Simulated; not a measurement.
# MgBr2: a Mg atom hops into a vacancy

One Mg atom is taken out of a 2×2×2 supercell of MgBr2. How high is the barrier for its neighbour Mg21, 3.83 Å away, to move into the hole? The program relaxes both ends, then the band.

The COD entry's cell or inner coordinates are ideal or old and differ from later refinements, so a difference from it is no clean test against experiment.

Method: DFT PBE, plane waves, PAW, scalar-relativistic, no spin polarisation.

### Step 1. The starting structure

The cell holds 23 atoms (Br16Mg7): a = 7.695 Å, b = 7.695 Å, c = 12.643 Å, α = 90.00°, β = 90.00°, γ = 120.00°.

The empty site lies at (3.85, 6.67, 6.32) Å, and Mg21 starts at (1.96, 3.34, 6.29) Å. All atoms were shaken by about 0.02 Å to break the symmetry.

As a file:

```xyz
23
Lattice="7.6948 0.0000 0.0000 -3.8474 6.6639 0.0000 0.0000 0.0000 12.6429" Properties=species:S:1:pos:R:3 pbc="T T T"
Mg   -0.0133   -0.0129    0.0056
Br    0.0160    2.2276    1.5601
Br    1.9195    1.1177    4.7233
Br    0.0180    2.2307    7.9200
Br    1.9142    1.0714   11.0635
Mg   -1.9150    3.3220   -0.0267
Br   -1.9367    5.5459    1.6089
Br   -0.0313    4.4472    4.7679
Mg   -1.9142    3.3245    6.3298
Br   -1.8775    5.5710    7.9350
Br    0.0264    4.4561   11.0822
Mg    3.8334    0.0283    0.0236
Br    3.8527    2.2417    1.5645
Br    5.7305    1.1063    4.7448
Mg    3.8494   -0.0426    6.3460
Br    3.8404    2.2159    7.8677
Br    5.7566    1.0722   11.0909
Mg    1.9181    3.3210   -0.0336
Br    1.9094    5.5258    1.5699
Br    3.8568    4.4263    4.7305
Mg    1.9575    3.3389    6.2890
Br    1.9141    5.5392    7.9309
Br    3.8555    4.4148   11.0317
```

### Step 2. Relaxing the ends and the band

crystal.atoms is the first end and neb.final_atoms the second, which differs in Mg21 alone.

File input.yaml:

```yaml
crystal:
  lattice:
    - [7.69480115, -5.8e-07, 0.0]
    - [-3.84740007, 6.66389356, 0.0]
    - [0.0, 0.0, 12.642896]
  atoms:
    - { symbol: Mg, position: [-0.0027001, -0.00193162, 0.00044231] }
    - { symbol: Br, position: [0.1692152, 0.33427931, 0.12340022] }
    - { symbol: Br, position: [0.33331577, 0.16772419, 0.37359218] }
    - { symbol: Br, position: [0.16971129, 0.33475166, 0.626438] }
    - { symbol: Br, position: [0.32915887, 0.16078277, 0.87508033] }
    - { symbol: Mg, position: [0.00038836, 0.49850301, -0.00210997] }
    - { symbol: Br, position: [0.16443057, 0.8322324, 0.12725637] }
    - { symbol: Br, position: [0.32961045, 0.66735325, 0.37712463] }
    - { symbol: Mg, position: [0.00068032, 0.49888108, 0.50065917] }
    - { symbol: Br, position: [0.17399739, 0.83599125, 0.62762847] }
    - { symbol: Br, position: [0.33777306, 0.66868964, 0.87655459] }
    - { symbol: Mg, position: [0.50030045, 0.00424463, 0.00186497] }
    - { symbol: Br, position: [0.66888287, 0.33639069, 0.12374808] }
    - { symbol: Br, position: [0.82773086, 0.16602132, 0.37529413] }
    - { symbol: Mg, position: [0.49706447, -0.006389, 0.50194261] }
    - { symbol: Br, position: [0.66535782, 0.33252305, 0.62230073] }
    - { symbol: Br, position: [0.82856023, 0.16090024, 0.87724235] }
    - { symbol: Mg, position: [0.4984511, 0.49835165, -0.00265401] }
    - { symbol: Br, position: [0.66275623, 0.82921797, 0.12417354] }
    - { symbol: Br, position: [0.83333124, 0.66422593, 0.37416386] }
    - { symbol: Mg, position: [0.50491539, 0.50104911, 0.49743694] }
    - { symbol: Br, position: [0.66436053, 0.83122662, 0.6273015] }
    - { symbol: Br, position: [0.83230669, 0.66249626, 0.872559] }
kpoints:
  mp_grid: { grid: [2, 2, 1] }
magnetization:
  spin_polarized: false
scf:
  occupations: { method: gaussian, width: 0.1 }
hamiltonian:
  pseudopotentials: { kind: paw }
  xc: pbe
basis:
  ecutwfc: 420
neb:
  images: 5
  relax_end_points: true
  climbing: true
  f_tol: 0.05
  max_iterations: 40
  order_check: false
  final_atoms:
    - { symbol: Mg, position: [-0.0027001, -0.00193162, 0.00044231] }
    - { symbol: Br, position: [0.1692152, 0.33427931, 0.12340022] }
    - { symbol: Br, position: [0.33331577, 0.16772419, 0.37359218] }
    - { symbol: Br, position: [0.16971129, 0.33475166, 0.626438] }
    - { symbol: Br, position: [0.32915887, 0.16078277, 0.87508033] }
    - { symbol: Mg, position: [0.00038836, 0.49850301, -0.00210997] }
    - { symbol: Br, position: [0.16443057, 0.8322324, 0.12725637] }
    - { symbol: Br, position: [0.32961045, 0.66735325, 0.37712463] }
    - { symbol: Mg, position: [0.00068032, 0.49888108, 0.50065917] }
    - { symbol: Br, position: [0.17399739, 0.83599125, 0.62762847] }
    - { symbol: Br, position: [0.33777306, 0.66868964, 0.87655459] }
    - { symbol: Mg, position: [0.50030045, 0.00424463, 0.00186497] }
    - { symbol: Br, position: [0.66888287, 0.33639069, 0.12374808] }
    - { symbol: Br, position: [0.82773086, 0.16602132, 0.37529413] }
    - { symbol: Mg, position: [0.49706447, -0.006389, 0.50194261] }
    - { symbol: Br, position: [0.66535782, 0.33252305, 0.62230073] }
    - { symbol: Br, position: [0.82856023, 0.16090024, 0.87724235] }
    - { symbol: Mg, position: [0.4984511, 0.49835165, -0.00265401] }
    - { symbol: Br, position: [0.66275623, 0.82921797, 0.12417354] }
    - { symbol: Br, position: [0.83333124, 0.66422593, 0.37416386] }
    - { symbol: Mg, position: [1.00036201, 1.00064173, 0.50017716] }
    - { symbol: Br, position: [0.66436053, 0.83122662, 0.6273015] }
    - { symbol: Br, position: [0.83230669, 0.66249626, 0.872559] }
```

Command:

```
$ dft run input.yaml --threads 4 --pin off --max-ram 8192MiB --backend cpu --events-out ev --progress --plain --runs-dir out
```

Before running it: what results should come out? Wanted: relaxation of the ends; barrier forwards; barrier backwards; second end relative to first; highest image.

As calculated:

| quantity | value |
| --- | --- |
| relaxation of the ends | 0.312 eV lower, moves up to 0.13 Å; 0.355 eV lower, moves up to 0.14 Å |
| barrier forwards | 0.14 eV |
| barrier backwards | 0.14 eV |
| second end relative to first | 0.000 eV |
| highest image | 2 of 0 to 6, climbing |
| band iterations | 29 |

The top lies 0.14 eV above the first end, or 5 kT at room temperature. Both ends agree in energy to 1 meV. The band dips to -0.10 eV at image 5, below both ends, so a lower minimum lies on the way, and the climb from that dip is 0.23 eV. The input switches the test of curvatures off, so the top was not shown to be a first-order saddle. The cell of 23 atoms is small, so the barrier is not converged with size. The vacancy is neutral; charged ones, often the stable form in such a crystal, weren't run, and their barriers can differ. The k-mesh is coarse for this cell.

Timing: the run behind this (23 atoms in its input) took 20 min on 4 threads of Arm Neoverse V1, with a peak memory of 2.9 GiB. The host was shared, so the time is rough. The program was a development build.
